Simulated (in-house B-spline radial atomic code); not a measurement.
**Tm⁴⁺: excited configurations**

Wanted: excitation energies of Tm⁴⁺ as differences of total energies (ΔSCF).

Method: scalar-relativistic (spin-free one-electron X2C) wB97X, spin-polarised, spherical density, exact exchange averaged over the configuration, Fermi nucleus, basis-set limit. Code: in-house B-spline radial atomic code version 1.

### Step 1. Starting point

| Quantity | Value |
| --- | --- |
| element | thulium (Z = 69) |
| charge | +4 |
| electrons | 65 |
| configuration | [Xe] 4f11 |
| Hamiltonian | scalar-relativistic (X2C) |
| nucleus | Fermi, rms radius 5.226 fm |

The outer shells:

[Xe] 4f11
```
[Xe] core
4f [↑↓][↑↓][↑↓][↑↓][↑ ][↑ ][↑ ]
```

Where spins are not typed, each open shell is filled with up spins first.

Settings, as recorded:

```ini
Z = 69
electrons = 65.0
configuration = [Xe] 4f11
hamiltonian = x2c
method = wb97x
spin_polarised = True
nucleus = fermi
rms_radius = 5.2256
mass_number = 169
atomic_mass = 168.934218956
speed_of_light = 137.035999084
exact_exchange = averaged over the configuration
```

From the earlier run of the reference: total energy -13564.882507 hartree. Levels, eight at most:

| orbital | occupation | energy (eV) | <r> (bohr) |
| --- | --- | --- | --- |
| 4d up | 5 | -236.71 | 0.5681 |
| 4d down | 5 | -232.96 | 0.5686 |
| 5s up | 1 | -107.60 | 1.185 |
| 5s down | 1 | -106.28 | 1.193 |
| 5p up | 3 | -77.511 | 1.355 |
| 5p down | 3 | -76.575 | 1.366 |
| 4f up | 7 | -63.707 | 0.7035 |
| 4f down | 4 | -60.810 | 0.7139 |

### Step 2. Run with [Kr] 4d10 4f11 5s2 5p5 6f1

Settings: those of step 1 with these lines changed.

```diff
@@ -2,3 +2,3 @@
 electrons = 65.0
-configuration = [Xe] 4f11
+configuration = [Kr] 4d10 4f11 5s2 5p5 6f1
 hamiltonian = x2c
```

Command:

```console
python run_scf.py task.json out
```

One command runs all members of the session, one after another, from task.json.

Main fields of the result record, rounded:

```text
{
  "status": "converged",
  "scf [iteration, energy, orbital gradient]": [
    [1, -13534.0599551, 0.742],
    [2, -13538.5686792, 1.23],
    [3, -13562.0862541, 0.161],
    [4, -13562.4213336, 0.0664],
    [5, -13562.4815608, 0.0191],
    [6, -13562.4852322, 0.00543],
    [7, -13562.4858756, 0.00335],
    [8, -13562.4860601, 0.000269],
    [9, -13562.4860608, 5.67e-05],
    [10, -13562.486061, 3.17e-05],
    [11, -13562.486061, 5.57e-07]
  ],
  "energy [hartree]": {"total": -13562.486061, "kinetic": 15026.4534021, "nuclear": -33478.3209125, "coulomb": 5176.82683803, "exact_exchange": -52.9429862889, "xc": -234.502402463},
  "orbitals [hartree, bohr; first row names the columns]": [
    ["name", "occ", "eps", "<r>"],
    ["1s up", 1.0, -2178.319, 0.019249],
    ["1s down", 1.0, -2178.3151, 0.019249],
    ["2s up", 1.0, -370.47671, 0.084133],
    ["2s down", 1.0, -370.47282, 0.084132],
    ["2p up", 3.0, -328.18213, 0.074925],
    ["2p down", 3.0, -328.17715, 0.074925],
    ["3s up", 1.0, -85.714917, 0.22048],
    ["3s down", 1.0, -85.652075, 0.22038],
    ["3p up", 3.0, -72.807394, 0.21967],
    ["3p down", 3.0, -72.741672, 0.21955],
    ["3d up", 5.0, -56.472648, 0.19992],
    ["3d down", 5.0, -56.41726, 0.19975],
    ["4s up", 1.0, -19.220101, 0.49706],
    ["4s down", 1.0, -19.089513, 0.49715],
    ["4p up", 3.0, -14.936146, 0.52626],
    ["4p down", 3.0, -14.803306, 0.5265],
    ["4d up", 5.0, -9.1376128, 0.5681],
    ["4d down", 5.0, -8.9930293, 0.56826],
    ["4f up", 7.0, -2.7751533, 0.69724],
    ["4f down", 4.0, -2.6554134, 0.70304],
    ["5s up", 1.0, -4.3679028, 1.1721],
    ["5s down", 1.0, -4.2531728, 1.1786],
    ["5p up", 3.0, -3.237523, 1.3281],
    ["5p down", 2.0, -3.1566886, 1.3416],
    ["6f up", 1.0, -0.51765439, 5.9515]
  ],
  "sum_r [bohr^k]": {"-1": 499.9407, "1": 36.90989, "2": 67.84893},
  "energy_minus_base [hartree]": 2.39644564
}
```

It took 4.1 s on 1 thread, shared host.

energy_minus_base is the energy less that of the reference run.

### Step 3. Run with [Xe] 4f10 6s1

Settings: those of step 2 with these lines changed.

```diff
@@ -2,3 +2,3 @@
 electrons = 65.0
-configuration = [Kr] 4d10 4f11 5s2 5p5 6f1
+configuration = [Xe] 4f10 6s1
 hamiltonian = x2c
```

Main fields:

```text
{
  "status": "converged",
  "scf [iteration, energy, orbital gradient]": [
    [1, -13534.8287558, 0.781],
    [2, -13541.8987209, 1.02],
    [3, -13563.4641433, 0.185],
    [4, -13563.8864284, 0.061],
    [5, -13563.9477962, 0.0176],
    [6, -13563.9510119, 0.00417],
    [7, -13563.9514385, 0.00235],
    [8, -13563.9515408, 0.000385],
    [9, -13563.9515417, 5.69e-05],
    [10, -13563.9515418, 5.26e-06],
    [11, -13563.9515418, 2.9e-07]
  ],
  "energy [hartree]": {"total": -13563.9515417, "kinetic": 15028.7281736, "nuclear": -33479.3381304, "coulomb": 5174.1506924, "exact_exchange": -53.2203574532, "xc": -234.271919862},
  "orbitals [hartree, bohr; first row names the columns]": [
    ["name", "occ", "eps", "<r>"],
    ["1s up", 1.0, -2178.3194, 0.01925],
    ["1s down", 1.0, -2178.3179, 0.01925],
    ["2s up", 1.0, -370.53032, 0.084138],
    ["2s down", 1.0, -370.52662, 0.084137],
    ["2p up", 3.0, -328.22823, 0.074931],
    ["2p down", 3.0, -328.22558, 0.074929],
    ["3s up", 1.0, -85.836418, 0.22052],
    ["3s down", 1.0, -85.751554, 0.22038],
    ["3p up", 3.0, -72.927226, 0.21972],
    ["3p down", 3.0, -72.839967, 0.21954],
    ["3d up", 5.0, -56.585859, 0.19998],
    ["3d down", 5.0, -56.511976, 0.19975],
    ["4s up", 1.0, -19.321288, 0.49614],
    ["4s down", 1.0, -19.146928, 0.49627],
    ["4p up", 3.0, -15.026131, 0.52486],
    ["4p down", 3.0, -14.850142, 0.52506],
    ["4d up", 5.0, -9.2129833, 0.56497],
    ["4d down", 5.0, -9.0209555, 0.56577],
    ["5s up", 1.0, -4.2639062, 1.1595],
    ["5s down", 1.0, -4.1943833, 1.1711],
    ["5p up", 3.0, -3.1125018, 1.3216],
    ["5p down", 3.0, -3.0634257, 1.3301],
    ["4f up", 7.0, -2.8183918, 0.67621],
    ["4f down", 3.0, -2.6670235, 0.68697],
    ["6s up", 1.0, -1.470232, 2.6027]
  ],
  "sum_r [bohr^k]": {"-1": 499.9573, "1": 33.89239, "2": 35.29888},
  "energy_minus_base [hartree]": 0.930964937
}
```

Wall time 4.1 s (1 thread, shared host).

### Step 4. Configuration [Kr] 4d9 4f12 5s2 5p6

Settings: those of step 3 with these lines changed.

```diff
@@ -2,3 +2,3 @@
 electrons = 65.0
-configuration = [Xe] 4f10 6s1
+configuration = [Kr] 4d9 4f12 5s2 5p6
 hamiltonian = x2c
```

Main fields:

```text
{
  "status": "converged",
  "scf [iteration, energy, orbital gradient]": [
    [1, -13526.9762369, 0.803],
    [2, -13529.5560797, 1.17],
    [3, -13558.0576475, 0.176],
    [4, -13558.4798426, 0.0734],
    [5, -13558.5580849, 0.0244],
    [6, -13558.563123, 0.00769],
    [7, -13558.5645877, 0.00365],
    [8, -13558.5648338, 0.000201],
    [9, -13558.564835, 1.33e-05],
    [10, -13558.564835, 1.18e-06],
    [11, -13558.564835, 8.1e-08]
  ],
  "energy [hartree]": {"total": -13558.564835, "kinetic": 15022.5094411, "nuclear": -33491.8348473, "coulomb": 5198.40918143, "exact_exchange": -53.0484796476, "xc": -234.600130543},
  "orbitals [hartree, bohr; first row names the columns]": [
    ["name", "occ", "eps", "<r>"],
    ["1s up", 1.0, -2178.1284, 0.019249],
    ["1s down", 1.0, -2178.1279, 0.019249],
    ["2s up", 1.0, -370.28366, 0.084127],
    ["2s down", 1.0, -370.25522, 0.084124],
    ["2p up", 3.0, -327.99354, 0.074919],
    ["2p down", 3.0, -327.96949, 0.074915],
    ["3s up", 1.0, -85.382168, 0.22042],
    ["3s down", 1.0, -85.32862, 0.22033],
    ["3p up", 3.0, -72.477002, 0.21959],
    ["3p down", 3.0, -72.420217, 0.21948],
    ["3d up", 5.0, -56.164482, 0.19978],
    ["3d down", 5.0, -56.103525, 0.19971],
    ["4s up", 1.0, -18.855976, 0.49667],
    ["4s down", 1.0, -18.703382, 0.49681],
    ["4p up", 3.0, -14.568705, 0.52564],
    ["4p down", 3.0, -14.410114, 0.52599],
    ["4d up", 5.0, -8.7657194, 0.56684],
    ["4d down", 4.0, -8.6177763, 0.56786],
    ["4f up", 7.0, -2.386126, 0.69742],
    ["4f down", 5.0, -2.2672116, 0.70974],
    ["5s up", 1.0, -3.9635419, 1.1827],
    ["5s down", 1.0, -3.9232461, 1.1901],
    ["5p up", 3.0, -2.8539257, 1.3526],
    ["5p down", 3.0, -2.8266318, 1.3618]
  ],
  "sum_r [bohr^k]": {"-1": 500.1367, "1": 32.61223, "2": 29.8645},
  "energy_minus_base [hartree]": 6.31767172
}
```

Wall time 3.4 s (1 thread, shared host).

### Step 5. [Kr] 4d9 4f11 5s2 5p6 5d1

Settings: those of step 4 with these lines changed.

```diff
@@ -2,3 +2,3 @@
 electrons = 65.0
-configuration = [Kr] 4d9 4f12 5s2 5p6
+configuration = [Kr] 4d9 4f11 5s2 5p6 5d1
 hamiltonian = x2c
```

Main fields:

```text
{
  "status": "converged",
  "scf [iteration, energy, orbital gradient]": [
    [1, -13524.1924169, 0.838],
    [2, -13530.3207463, 1.15],
    [3, -13557.2272196, 0.192],
    [4, -13557.7593108, 0.0682],
    [5, -13557.8349004, 0.0239],
    [6, -13557.8408141, 0.00652],
    [7, -13557.8419277, 0.00251],
    [8, -13557.8420328, 0.00015],
    [9, -13557.8420335, 1.17e-05],
    [10, -13557.8420335, 1.11e-06],
    [11, -13557.8420335, 8.8e-08]
  ],
  "energy [hartree]": {"total": -13557.8420335, "kinetic": 15022.1616861, "nuclear": -33469.7782327, "coulomb": 5176.72760278, "exact_exchange": -52.7533904784, "xc": -234.199699081},
  "orbitals [hartree, bohr; first row names the columns]": [
    ["name", "occ", "eps", "<r>"],
    ["1s up", 1.0, -2178.454, 0.01925],
    ["1s down", 1.0, -2178.4536, 0.01925],
    ["2s up", 1.0, -370.63791, 0.08413],
    ["2s down", 1.0, -370.60597, 0.084127],
    ["2p up", 3.0, -328.34336, 0.074923],
    ["2p down", 3.0, -328.31644, 0.074919],
    ["3s up", 1.0, -85.790348, 0.22045],
    ["3s down", 1.0, -85.713307, 0.22032],
    ["3p up", 3.0, -72.884595, 0.21963],
    ["3p down", 3.0, -72.803397, 0.21947],
    ["3d up", 5.0, -56.566413, 0.19984],
    ["3d down", 5.0, -56.483528, 0.1997],
    ["4s up", 1.0, -19.247108, 0.4958],
    ["4s down", 1.0, -19.045742, 0.49602],
    ["4p up", 3.0, -14.95, 0.52427],
    ["4p down", 3.0, -14.742411, 0.52472],
    ["4d up", 5.0, -9.1334387, 0.56381],
    ["4d down", 4.0, -8.9320333, 0.56502],
    ["4f up", 7.0, -2.721051, 0.67466],
    ["4f down", 4.0, -2.5551766, 0.6852],
    ["5s up", 1.0, -4.1496717, 1.1658],
    ["5s down", 1.0, -4.0698926, 1.1729],
    ["5p up", 3.0, -3.0137736, 1.3276],
    ["5p down", 3.0, -2.9426456, 1.3373],
    ["5d up", 1.0, -1.6535851, 1.7608]
  ],
  "sum_r [bohr^k]": {"-1": 499.8177, "1": 33.18762, "2": 31.63726},
  "energy_minus_base [hartree]": 7.04047323
}
```

Wall time 3.6 s (1 thread, shared host).

### Step 6. [Xe] 4f10 6d1

Settings: those of step 5 with these lines changed.

```diff
@@ -2,3 +2,3 @@
 electrons = 65.0
-configuration = [Kr] 4d9 4f11 5s2 5p6 5d1
+configuration = [Xe] 4f10 6d1
 hamiltonian = x2c
```

Main fields:

```text
{
  "status": "converged",
  "scf [iteration, energy, orbital gradient]": [
    [1, -13533.7653294, 0.787],
    [2, -13541.2432014, 1.03],
    [3, -13562.8304764, 0.188],
    [4, -13563.2557452, 0.0653],
    [5, -13563.3203808, 0.0171],
    [6, -13563.3231107, 0.00417],
    [7, -13563.3235015, 0.00235],
    [8, -13563.3235933, 8.68e-05],
    [9, -13563.3235935, 1.13e-05],
    [10, -13563.3235935, 2.07e-06],
    [11, -13563.3235935, 6.87e-07]
  ],
  "energy [hartree]": {"total": -13563.3235935, "kinetic": 15027.922479, "nuclear": -33470.4616973, "coulomb": 5166.53037153, "exact_exchange": -53.0861845693, "xc": -234.228562194},
  "orbitals [hartree, bohr; first row names the columns]": [
    ["name", "occ", "eps", "<r>"],
    ["1s up", 1.0, -2178.4405, 0.01925],
    ["1s down", 1.0, -2178.4405, 0.01925],
    ["2s up", 1.0, -370.64777, 0.084138],
    ["2s down", 1.0, -370.64458, 0.084136],
    ["2p up", 3.0, -328.34613, 0.074931],
    ["2p down", 3.0, -328.34371, 0.074929],
    ["3s up", 1.0, -85.952704, 0.22052],
    ["3s down", 1.0, -85.868857, 0.22038],
    ["3p up", 3.0, -73.043985, 0.21972],
    ["3p down", 3.0, -72.957277, 0.21954],
    ["3d up", 5.0, -56.702791, 0.19998],
    ["3d down", 5.0, -56.629108, 0.19975],
    ["4s up", 1.0, -19.437001, 0.49615],
    ["4s down", 1.0, -19.264232, 0.49627],
    ["4p up", 3.0, -15.142468, 0.52482],
    ["4p down", 3.0, -14.967472, 0.52506],
    ["4d up", 5.0, -9.3291879, 0.5649],
    ["4d down", 5.0, -9.1381856, 0.56576],
    ["5s up", 1.0, -4.3762266, 1.159],
    ["5s down", 1.0, -4.3078404, 1.1689],
    ["5p up", 3.0, -3.2222841, 1.31],
    ["5p down", 3.0, -3.1726621, 1.3232],
    ["4f up", 7.0, -2.9340234, 0.67546],
    ["4f down", 3.0, -2.7835664, 0.68596],
    ["6d up", 1.0, -0.85171049, 3.9882]
  ],
  "sum_r [bohr^k]": {"-1": 499.8271, "1": 35.21056, "2": 45.17667},
  "energy_minus_base [hartree]": 1.55891319
}
```

Wall time 4.3 s (1 thread, shared host).

### Step 7. Energies above the reference

| net move | configuration | 2|M_S|+1 | energy above the reference (eV) | largest <r> (bohr) |
| --- | --- | --- | --- | --- |
| 4f → 6s | [Xe] 4f10 6s1 | 6 | 25.333 | 2.60 |
| 4f → 6d | [Xe] 4f10 6d1 | 6 | 42.420 | 3.99 |
| 5p → 6f | [Kr] 4d10 4f11 5s2 5p5 6f1 | 6 | 65.211 | 5.95 |
| 4d → 4f | [Kr] 4d9 4f12 5s2 5p6 | 4 | 171.91 | 1.36 |
| 4d → 5d | [Kr] 4d9 4f11 5s2 5p6 5d1 | 6 | 191.58 | 1.76 |

**Reading.** At the bottom stands 4f → 6s (25.333 eV), at the top 4d → 5d (191.58 eV). 2 of them lie more than 60 % above minus the reference's highest level (60.810 eV), in the range where a state can decay by emitting an electron. The reference has 2|M_S|+1 = 4; 4 of the configurations differ from it in spin. These are spherical averages at the typed spins, not spectroscopic levels.
